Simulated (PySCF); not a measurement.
# Si2H5O2 (SMILES O[SiH](O)[SiH2]) at UMP2/aug-cc-pVDZ

Aim: the vertical ionisation energy of Si2H5O2 at UMP2/aug-cc-pVDZ, from 2 runs. Input form: a Python script.

The calculation is run with PySCF 2.14.0.

8 further runs of the same task are left out: 8 set aside as unsound or not needed.

### Step 1. The structure to begin with

Si2H5O2 has 9 atoms, charge 0, and is taken as a doublet. SMILES: `O[SiH](O)[SiH2]`. The shape is that of a PBE0-D4/def2-TZVP optimisation. This is one conformer, not always the lowest.

Bond lengths: O1–Si2 1.647 Å, Si2–O3 1.646 Å, Si2–Si4 2.331 Å, O1–H5 0.959 Å, Si2–H6 1.484 Å, O3–H7 0.959 Å, Si4–H8 1.489 Å, Si4–H9 1.489 Å. Some angles: O1–Si2–O3 112.7°, O1–Si2–Si4 114.7°, O3–Si2–Si4 103.3°, O1–Si2–H6 102.7°, O3–Si2–H6 111.5°, Si4–Si2–H6 112.3°, Si2–O1–H5 117.3°, Si2–O3–H7 117.5°, Si2–Si4–H8 115.3°, Si2–Si4–H9 114.8°.

### Step 2. The energy at UMP2/aug-cc-pVDZ

Input file calc.py:

```python
# O[SiH](O)[SiH2]
from pyscf import gto, mp

mol = gto.M(
    atom='''
O      1.847774     2.544138    -1.233802
Si     1.186559     0.004913     0.441629
O      1.919206    -2.632577    -1.035003
Si    -3.083088    -0.519297     1.388382
H      0.873242     2.827786    -2.735001
H      2.749363     0.360371     2.742560
H      3.663423    -2.904887    -1.446963
H     -4.674238    -1.488159    -0.719986
H     -4.315001     1.719651     2.566059
''',
    verbose=4,
    spin=1,
    basis='aug-cc-pvdz',
    max_memory=1860,
    unit='bohr',
)

myscf = mol.UHF()
myscf.conv_tol = 1e-10
myscf.kernel()
if not myscf.converged:
    myscf = myscf.newton().run(myscf.mo_coeff, myscf.mo_occ)

pt = mp.MP2(myscf).run()
etot = pt.e_tot
print('E = %.10f Eh' % etot)
```

Launch:

```sh
OMP_NUM_THREADS=1 python calc.py
```

Output:

```text
PySCF version 2.14.0

[INPUT] num. atoms = 9
[INPUT] num. electrons = 49
[INPUT] charge = 0
[INPUT] spin (= nelec alpha-beta = 2S) = 1
[INPUT] symmetry False subgroup None
[INPUT] Mole.unit = bohr
[INPUT] Symbol           X                Y                Z      unit          X                Y                Z       unit  Magmom
[INPUT]  1 O      0.977799891730   1.346299851036  -0.652899901188 AA    1.847774000000   2.544138000000  -1.233802000000 Bohr   0.0
[INPUT]  2 Si     0.627899982212   0.002599847637   0.233700002481 AA    1.186559000000   0.004913000000   0.441629000000 Bohr   0.0
[INPUT]  3 O      1.015600078261  -1.393099754392  -0.547700000834 AA    1.919206000000  -2.632577000000  -1.035003000000 Bohr   0.0
[INPUT]  4 Si    -1.631499908861  -0.274800138099   0.734700114452 AA   -3.083088000000  -0.519297000000   1.388382000000 Bohr   0.0
[INPUT]  5 H      0.462099766018   1.496399908559  -1.447300201043 AA    0.873242000000   2.827786000000  -2.735001000000 Bohr   0.0
[INPUT]  6 H      1.454900244147   0.190700120676   1.451300251581 AA    2.749363000000   0.360371000000   2.742560000000 Bohr   0.0
[INPUT]  7 H      1.938599965560  -1.537200000698  -0.765699844644 AA    3.663423000000  -2.904887000000  -1.446963000000 Bohr   0.0
[INPUT]  8 H     -2.473500228016  -0.787499829025  -0.381000183381 AA   -4.674238000000  -1.488159000000  -0.719986000000 Bohr   0.0
[INPUT]  9 H     -2.283400194297   0.910000119936   1.357899944676 AA   -4.315001000000   1.719651000000   2.566059000000 Bohr   0.0

nuclear repulsion = 218.273641639784
number of shells = 57
number of NR pGTOs = 225
number of NR cGTOs = 145
basis = aug-cc-pvdz
ecp = {}

******** <class 'pyscf.scf.uhf.UHF'> ********
method = UHF
initial guess = minao
damping factor = 0
level_shift factor = 0
DIIS = <class 'pyscf.scf.diis.CDIIS'>
diis_start_cycle = 1
diis_space = 8
diis_damp = 0
SCF conv_tol = 1e-10
SCF conv_tol_grad = None
SCF max_cycles = 50
direct_scf = True
direct_scf_tol = 1e-13
number electrons alpha = 25  beta = 24
Set gradient conv threshold to 1e-05
init E= -730.623376598265
[... the frontier-level lines of each cycle are left out ...]

cycle= 1 E= -730.46277122501  delta_E= 0.161  |g|= 0.468  |ddm|= 2.08
cycle= 2 E= -730.544413814434  delta_E= -0.0816  |g|= 0.272  |ddm|= 0.643
cycle= 3 E= -730.573524458046  delta_E= -0.0291  |g|= 0.0444  |ddm|= 0.208
cycle= 4 E= -730.575737969255  delta_E= -0.00221  |g|= 0.0121  |ddm|= 0.107
cycle= 5 E= -730.576072651649  delta_E= -0.000335  |g|= 0.00515  |ddm|= 0.0389
cycle= 6 E= -730.576150228345  delta_E= -7.76e-05  |g|= 0.00242  |ddm|= 0.0178
cycle= 7 E= -730.576162868598  delta_E= -1.26e-05  |g|= 0.00117  |ddm|= 0.00684
cycle= 8 E= -730.576166507149  delta_E= -3.64e-06  |g|= 0.000462  |ddm|= 0.0047
cycle= 9 E= -730.576167172042  delta_E= -6.65e-07  |g|= 0.000203  |ddm|= 0.00206
cycle= 10 E= -730.576167314466  delta_E= -1.42e-07  |g|= 8.45e-05  |ddm|= 0.00098
cycle= 11 E= -730.576167341416  delta_E= -2.69e-08  |g|= 2.58e-05  |ddm|= 0.00051
cycle= 12 E= -730.57616734349  delta_E= -2.07e-09  |g|= 8.25e-06  |ddm|= 0.000125
cycle= 13 E= -730.576167343643  delta_E= -1.53e-10  |g|= 3.95e-06  |ddm|= 2.52e-05
cycle= 14 E= -730.576167343673  delta_E= -2.98e-11  |g|= 1.94e-06  |ddm|= 1.18e-05
Extra cycle  E= -730.576167343681  delta_E= -8.53e-12  |g|= 1.23e-06  |ddm|= 4.08e-06
converged SCF energy = -730.576167343681  <S^2> = 0.75953072  2S+1 = 2.0095081

******** <class 'pyscf.mp.ump2.UMP2'> ********
nocc = (np.int64(25), np.int64(24)), nmo = (145, 145)
E(UMP2) = -731.194612293317  E_corr = -0.618444949635334
E(SCS-UMP2) = -731.18569793003  E_corr = -0.609530586349128
E_corr(same-spin) = -0.153003869092237
E_corr(oppo-spin) = -0.465441080543097
E = -731.1946122933 Eh
```

It took 26 s on 1 thread of AMD EPYC 9R45 (Zen 5), shared host; peak memory 1.1 GiB.

### Step 3. The singlet cation, same level

Input file job.py:

```python
from pyscf import gto, mp

mol = gto.Mole()
mol.atom = '''
O    0.977800   1.346300  -0.652900
Si   0.627900   0.002600   0.233700
O    1.015600  -1.393100  -0.547700
Si  -1.631500  -0.274800   0.734700
H    0.462100   1.496400  -1.447300
H    1.454900   0.190700   1.451300
H    1.938600  -1.537200  -0.765700
H   -2.473500  -0.787500  -0.381000
H   -2.283400   0.910000   1.357900
'''
mol.charge = 1
mol.max_memory = 1860
mol.basis = 'aug-cc-pvdz'
mol.verbose = 4
mol.build()

mf = mol.RHF()
mf.conv_tol = 1e-10
mf.kernel()
if not mf.converged:
    mf = mf.newton().run(mf.mo_coeff, mf.mo_occ)

pt = mp.MP2(mf).run()
e_final = pt.e_tot
print('E = %.10f Eh' % e_final)
```

Launch:

```sh
OMP_NUM_THREADS=1 python job.py
```

Output:

```text
PySCF version 2.14.0

[INPUT] num. atoms = 9
[INPUT] num. electrons = 48
[INPUT] charge = 1
[INPUT] spin (= nelec alpha-beta = 2S) = 0
[INPUT] symmetry False subgroup None
[INPUT] Mole.unit = angstrom
[INPUT] Symbol           X                Y                Z      unit          X                Y                Z       unit  Magmom
[INPUT]  1 O      0.977800000000   1.346300000000  -0.652900000000 AA    1.847774204600   2.544138281502  -1.233802186729 Bohr   0.0
[INPUT]  2 Si     0.627900000000   0.002600000000   0.233700000000 AA    1.186559033614   0.004913287924   0.441628995311 Bohr   0.0
[INPUT]  3 O      1.015600000000  -1.393100000000  -0.547700000000 AA    1.919205852108  -2.632577464132  -1.035002998424 Bohr   0.0
[INPUT]  4 Si    -1.631500000000  -0.274800000000   0.734700000000 AA   -3.083088172228  -0.519296739030   1.388381783718 Bohr   0.0
[INPUT]  5 H      0.462100000000   1.496400000000  -1.447300000000 AA    0.873242442162   2.827786172799  -2.735000620083 Bohr   0.0
[INPUT]  6 H      1.454900000000   0.190700000000   1.451300000000 AA    2.749362538630   0.360370771955   2.742559524581 Bohr   0.0
[INPUT]  7 H      1.938600000000  -1.537200000000  -0.765700000000 AA    3.663423065082  -2.904886998681  -1.446963293579 Bohr   0.0
[INPUT]  8 H     -2.473500000000  -0.787500000000  -0.381000000000 AA   -4.674237569112  -1.488159323095  -0.719985653459 Bohr   0.0
[INPUT]  9 H     -2.283400000000   0.910000000000   1.357900000000 AA   -4.315000632832   1.719650773354   2.566059104547 Bohr   0.0

nuclear repulsion = 218.273633236421
number of shells = 57
number of NR pGTOs = 225
number of NR cGTOs = 145
basis = aug-cc-pvdz
ecp = {}

******** <class 'pyscf.scf.hf.RHF'> ********
method = RHF
initial guess = minao
damping factor = 0
level_shift factor = 0
DIIS = <class 'pyscf.scf.diis.CDIIS'>
diis_start_cycle = 1
diis_space = 8
diis_damp = 0
SCF conv_tol = 1e-10
SCF conv_tol_grad = None
SCF max_cycles = 50
direct_scf = True
direct_scf_tol = 1e-13
Set gradient conv threshold to 1e-05
Initial guess from minao.
init E= -730.62337665776
  HOMO = -0.299155749958154  LUMO = -0.126856962583183  gap/eV = 4.68849
cycle= 1 E= -730.14608940344  delta_E= 0.477  |g|= 0.708  |ddm|=  2.9
  HOMO = -0.596496137320345  LUMO = -0.327758151430512  gap/eV = 7.31273
cycle= 2 E= -730.255211023477  delta_E= -0.109  |g|=  0.4  |ddm|= 1.08
  HOMO = -0.633175672684362  LUMO = -0.27596306735176  gap/eV = 9.72025
cycle= 3 E= -730.286559374954  delta_E= -0.0313  |g|= 0.0704  |ddm|= 0.328
  HOMO = -0.62285802197623  LUMO = -0.253451537220545  gap/eV = 10.05206
cycle= 4 E= -730.288009932152  delta_E= -0.00145  |g|= 0.0129  |ddm|= 0.13
  HOMO = -0.625097744099358  LUMO = -0.254853678570138  gap/eV = 10.07485
cycle= 5 E= -730.288092562458  delta_E= -8.26e-05  |g|= 0.00472  |ddm|= 0.0362
  HOMO = -0.625379244548736  LUMO = -0.255208339812893  gap/eV = 10.07286
cycle= 6 E= -730.288099712091  delta_E= -7.15e-06  |g|= 0.00164  |ddm|= 0.00731
  HOMO = -0.625401887236951  LUMO = -0.2551851997851  gap/eV = 10.07411
cycle= 7 E= -730.288101072193  delta_E= -1.36e-06  |g|= 0.000426  |ddm|= 0.00318
  HOMO = -0.625453999731808  LUMO = -0.255163523840951  gap/eV = 10.07612
cycle= 8 E= -730.288101284789  delta_E= -2.13e-07  |g|= 0.000168  |ddm|= 0.00126
  HOMO = -0.625438723026323  LUMO = -0.255148093614742  gap/eV = 10.07612
cycle= 9 E= -730.288101335229  delta_E= -5.04e-08  |g|= 6.28e-05  |ddm|= 0.000679
  HOMO = -0.625437929906478  LUMO = -0.255143974595549  gap/eV = 10.07621
cycle= 10 E= -730.288101344119  delta_E= -8.89e-09  |g|= 1.99e-05  |ddm|= 0.000299
  HOMO = -0.625437913130919  LUMO = -0.255144510953788  gap/eV = 10.07620
cycle= 11 E= -730.288101345003  delta_E= -8.85e-10  |g|= 5.18e-06  |ddm|= 9.59e-05
  HOMO = -0.625438363286729  LUMO = -0.255144313329541  gap/eV = 10.07621
cycle= 12 E= -730.288101345052  delta_E= -4.89e-11  |g|= 1.54e-06  |ddm|= 2.25e-05
  HOMO = -0.625438325486937  LUMO = -0.255144288157816  gap/eV = 10.07621
Extra cycle  E= -730.288101345054  delta_E= -2.05e-12  |g|= 8.18e-07  |ddm|= 3.5e-06
converged SCF energy = -730.288101345054

******** <class 'pyscf.mp.mp2.RMP2'> ********
nocc = 24, nmo = 145
E(RMP2) = -730.89675174445  E_corr = -0.608650399395794
E(SCS-RMP2) = -730.891152813279  E_corr = -0.603051468224504
E_corr(same-spin) = -0.146918089673595
E_corr(oppo-spin) = -0.461732309722199
E = -730.8967517445 Eh
```

Wall time 6.3 s (1 thread of AMD EPYC 9R45 (Zen 5), shared host); peak memory 0.83 GiB.

### Step 4. Results

Level: UMP2/aug-cc-pVDZ.

| quantity | value |
| --- | --- |
| doublet Si2H5O2: total energy | -731.19461 Eh |
| doublet Si2H5O2: dipole moment (Hartree–Fock density) | 1.03 D |
| doublet Si2H5O2: HOMO energy (Hartree–Fock orbitals) (highest over α and β) | -8.75 eV |
| doublet Si2H5O2: LUMO energy (Hartree–Fock orbitals) (lowest over α and β) | 0.58 eV |
| doublet Si2H5O2: correlation energy | -618.4 mEh |
| doublet Si2H5O2: ⟨S²⟩ of the reference determinant | 0.760 |
| singlet cation: total energy | -730.89675 Eh |
| singlet cation: HOMO energy (Hartree–Fock orbitals) | -17.02 eV |
| singlet cation: LUMO energy (Hartree–Fock orbitals) | -6.94 eV |
| singlet cation: HOMO–LUMO gap (Hartree–Fock orbitals) | 10.08 eV |
| singlet cation: correlation energy | -608.7 mEh |
| vertical ionisation energy (to the singlet cation) | 8.105 eV |

**Reading.** The vertical ionisation energy comes to 8.11 eV (187 kcal/mol). Only the singlet of the ionised species was computed; a triplet could lie lower. Mulliken charges (doublet Si2H5O2) of the mean-field density run from -0.93 on O1 to +1.65 on Si2; in a basis this large or diffuse they mean little. Mulliken charges (singlet cation) of the mean-field density run from -0.88 on O1 to +1.77 on Si2; in a basis this large or diffuse they mean little.
